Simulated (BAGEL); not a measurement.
# C2H4BCl (SMILES ClB1CC1) at RI-MP2/def2-SVPD (density fitting with qzvpp-jkfit)

What is the energy change on altering one bond length of C2H4BCl at RI-MP2/def2-SVPD (density fitting with qzvpp-jkfit)? 

The results are computed with BAGEL 1.2.2.

7 further runs of the same task are left out: 6 that didn't finish, 1 set aside as unsound or not needed.

### Step 1. The structure to begin with

C2H4BCl has 8 atoms, charge 0, and is taken as a singlet. SMILES: `ClB1CC1`. The shape is that of a PBE0-D4/def2-TZVP optimisation.

Bond lengths: Cl1–B2 1.717 Å, B2–C3 1.513 Å, B2–C4 1.513 Å, C3–C4 1.562 Å, C3–H5 1.086 Å, C3–H6 1.086 Å, C4–H7 1.086 Å, C4–H8 1.087 Å. Some angles: Cl1–B2–C3 148.9°, Cl1–B2–C4 148.9°, C3–B2–C4 62.1°, B2–C3–C4 58.9°, B2–C4–C3 58.9°, B2–C3–H5 120.4°, B2–C3–H6 120.4°, C4–C3–H5 117.0°, C4–C3–H6 117.0°, B2–C4–H7 120.4°.

### Step 2. The energy at RI-MP2/def2-SVPD (density fitting with qzvpp-jkfit)

Contents of input.json:

```json
{ "bagel": [

{
  "title": "molecule",
  "basis": "def2-svpd.json",
  "df_basis": "qzvpp-jkfit",
  "angstrom": true,
  "geometry": [
    { "atom": "Cl", "xyz": [      -2.493000,       0.742700,      -0.419700 ] },
    { "atom": "B", "xyz": [      -0.868600,       0.256400,      -0.152000 ] },
    { "atom": "C", "xyz": [       0.564700,       0.635200,       0.151600 ] },
    { "atom": "C", "xyz": [       0.151300,      -0.857000,      -0.051400 ] },
    { "atom": "H", "xyz": [       1.189700,       1.082900,      -0.616100 ] },
    { "atom": "H", "xyz": [       0.853700,       0.935000,       1.155100 ] },
    { "atom": "H", "xyz": [       0.515300,      -1.352300,      -0.947300 ] },
    { "atom": "H", "xyz": [       0.179100,      -1.500100,       0.823900 ] }
  ]
},

{ "title": "hf" },

{ "title": "mp2", "ncore": 8 }

]}
```

The basis set def2-SVPD is read from a file made from the Basis Set Exchange's data (not shown).

Launch:

```console
$ BAGEL_NUM_THREADS=1 BAGEL input.json > input.out
```

Standard output:

```text
* using 1 threads per process

  ===============================================================
  ===============================================================

  *** Geometry ***

  { "atom" : "Cl", "xyz" : [     -4.711087,      1.403500,     -0.793118 ] },
  { "atom" : "B", "xyz" : [     -1.641416,      0.484526,     -0.287238 ] },
  { "atom" : "C", "xyz" : [      1.067128,      1.200354,      0.286482 ] },
  { "atom" : "C", "xyz" : [      0.285916,     -1.619495,     -0.097132 ] },
  { "atom" : "H", "xyz" : [      2.248207,      2.046384,     -1.164260 ] },
  { "atom" : "H", "xyz" : [      1.613259,      1.766894,      2.182823 ] },
  { "atom" : "H", "xyz" : [      0.973776,     -2.555477,     -1.790138 ] },
  { "atom" : "H", "xyz" : [      0.338450,     -2.834778,      1.556945 ] },

  Number of auxiliary basis functions:      425

  Since a DF basis is specified, we compute 2- and 3-index integrals:
    o Being stored without compression. Storage requirement is 0.048 GB

  Number of basis functions:      119
  Number of electrons      :       38

    * METHOD: MOLECULE                             0.22

  *** RHF ***

  === Nuclear Repulsion ===
   127.0722980802

      * DIIS with orbital gradients will be used.

  === RHF iteration (def2-svpd.json) ===
      0       -561.87935600          0.01388987           0.07
      1       -562.00296432          0.00742499           0.07
      2       -562.02568063          0.00140091           0.07
      3       -562.02740372          0.00023261           0.07
      4       -562.02746568          0.00008196           0.07
      5       -562.02747277          0.00002155           0.07
      6       -562.02747319          0.00000744           0.07
      7       -562.02747324          0.00000142           0.07
      8       -562.02747324          0.00000047           0.07
      9       -562.02747324          0.00000016           0.07
     10       -562.02747325          0.00000004           0.07
     11       -562.02747325          0.00000001           0.07
     12       -562.02747325          0.00000000           0.07
    * SCF iteration converged.

    * Permanent dipole moment:
           (   -0.399434,     0.119561,    -0.065833) a.u.

    * METHOD: HF                                   1.06

  *** RHF ***

  === Nuclear Repulsion ===
   127.0722980802

      * DIIS with orbital gradients will be used.

  === RHF iteration (def2-svpd.json) ===
      0       -562.02747324          0.00000000           0.07
    * SCF iteration converged.

    * Permanent dipole moment:
           (   -0.399435,     0.119561,    -0.065833) a.u.

  === DF-MP2 calculation ===

    * freezing 8 orbitals
    * 3-index integral transformation done
    * assembly done

      MP2 correlation energy:   -0.5120379066      0.05

      MP2 total energy:       -562.5395111515

    * METHOD: MP2                                  0.21

  ===============================================================
```

Run time: 1.6 s. Hardware: 1 thread of Arm Neoverse V1, shared host; peak memory 0.14 GiB.

### Step 3. The distorted shape at the same level

Contents of input.json:

```json
{ "bagel" : [

{
  "title" : "molecule",
  "basis" : "def2-svpd.json",
  "df_basis" : "qzvpp-jkfit",
  "angstrom" : true,
  "geometry" : [
    { "atom" : "Cl", "xyz" : [   -2.501341,    0.935653,   -0.682321 ] },
    { "atom" : "B", "xyz" : [   -0.876941,    0.449353,   -0.414621 ] },
    { "atom" : "C", "xyz" : [    0.556359,    0.828153,   -0.111021 ] },
    { "atom" : "C", "xyz" : [    0.142959,   -0.664047,   -0.314021 ] },
    { "atom" : "H", "xyz" : [    1.181359,    1.275853,   -0.878721 ] },
    { "atom" : "H", "xyz" : [    0.845359,    1.127953,    0.892479 ] },
    { "atom" : "H", "xyz" : [    0.506959,   -1.159347,   -1.209921 ] },
    { "atom" : "H", "xyz" : [    0.179100,   -1.500100,    0.823900 ] }
  ]
},
{
  "title" : "hf"
},
{
  "title" : "mp2",
  "ncore" : 8
}

]}
```

The basis set def2-SVPD is read from a file made from the Basis Set Exchange's data (not shown).

Launch:

```console
$ BAGEL_NUM_THREADS=1 BAGEL input.json > input.out
```

Standard output:

```text
* using 1 threads per process

  ===============================================================
  ===============================================================

  *** Geometry ***

  { "atom" : "Cl", "xyz" : [     -4.726849,      1.768128,     -1.289400 ] },
  { "atom" : "B", "xyz" : [     -1.657178,      0.849154,     -0.783520 ] },
  { "atom" : "C", "xyz" : [      1.051366,      1.564982,     -0.209799 ] },
  { "atom" : "C", "xyz" : [      0.270153,     -1.254867,     -0.593414 ] },
  { "atom" : "H", "xyz" : [      2.232445,      2.411013,     -1.660542 ] },
  { "atom" : "H", "xyz" : [      1.597497,      2.131522,      1.686541 ] },
  { "atom" : "H", "xyz" : [      0.958014,     -2.190848,     -2.286419 ] },
  { "atom" : "H", "xyz" : [      0.338450,     -2.834778,      1.556945 ] },

  Number of auxiliary basis functions:      425

  Since a DF basis is specified, we compute 2- and 3-index integrals:
    o Being stored without compression. Storage requirement is 0.048 GB

  Number of basis functions:      119
  Number of electrons      :       38

    * METHOD: MOLECULE                             0.22

  *** RHF ***

  === Nuclear Repulsion ===
   125.9246242749

      * DIIS with orbital gradients will be used.

  === RHF iteration (def2-svpd.json) ===
      0       -561.83375986          0.01389091           0.07
      1       -561.95760698          0.00778974           0.07
      2       -561.98365430          0.00147341           0.07
      3       -561.98563262          0.00027726           0.07
      4       -561.98571676          0.00009761           0.07
      5       -561.98572612          0.00002463           0.07
      6       -561.98572676          0.00000935           0.07
      7       -561.98572686          0.00000267           0.07
      8       -561.98572687          0.00000123           0.07
      9       -561.98572687          0.00000055           0.07
     10       -561.98572687          0.00000021           0.07
     11       -561.98572687          0.00000007           0.07
     12       -561.98572687          0.00000003           0.07
     13       -561.98572687          0.00000001           0.07
     14       -561.98572687          0.00000000           0.07
    * SCF iteration converged.

    * Permanent dipole moment:
           (   -0.399395,     0.036578,    -0.007042) a.u.

    * METHOD: HF                                   1.20

  *** RHF ***

  === Nuclear Repulsion ===
   125.9246242749

      * DIIS with orbital gradients will be used.

  === RHF iteration (def2-svpd.json) ===
      0       -561.98572687          0.00000000           0.06
    * SCF iteration converged.

    * Permanent dipole moment:
           (   -0.399394,     0.036578,    -0.007042) a.u.

  === DF-MP2 calculation ===

    * freezing 8 orbitals
    * 3-index integral transformation done
    * assembly done

      MP2 correlation energy:   -0.5162599837      0.05

      MP2 total energy:       -562.5019868565

    * METHOD: MP2                                  0.21

  ===============================================================
```

It took 1.8 s on 1 thread of Arm Neoverse V1, shared host; peak memory 0.14 GiB.

### Step 4. What came out

Level: RI-MP2/def2-SVPD (density fitting with qzvpp-jkfit), 8 core orbitals frozen.

| quantity | value |
| --- | --- |
| first shape: total energy | -562.53951 Eh |
| first shape: correlation energy (8 core orbitals frozen) | -512.0 mEh |
| distorted shape: total energy | -562.50199 Eh |
| distorted shape: correlation energy (8 core orbitals frozen) | -516.3 mEh |
| energy change with the C4–H8 bond stretched from 1.087 to 1.412 Å | 1.021 eV |

With the C4–H8 bond stretched from 1.087 to 1.412 Å the energy rises by 1.02 eV (24 kcal/mol). The first shape isn't relaxed at this level, so the change isn't measured from a minimum.
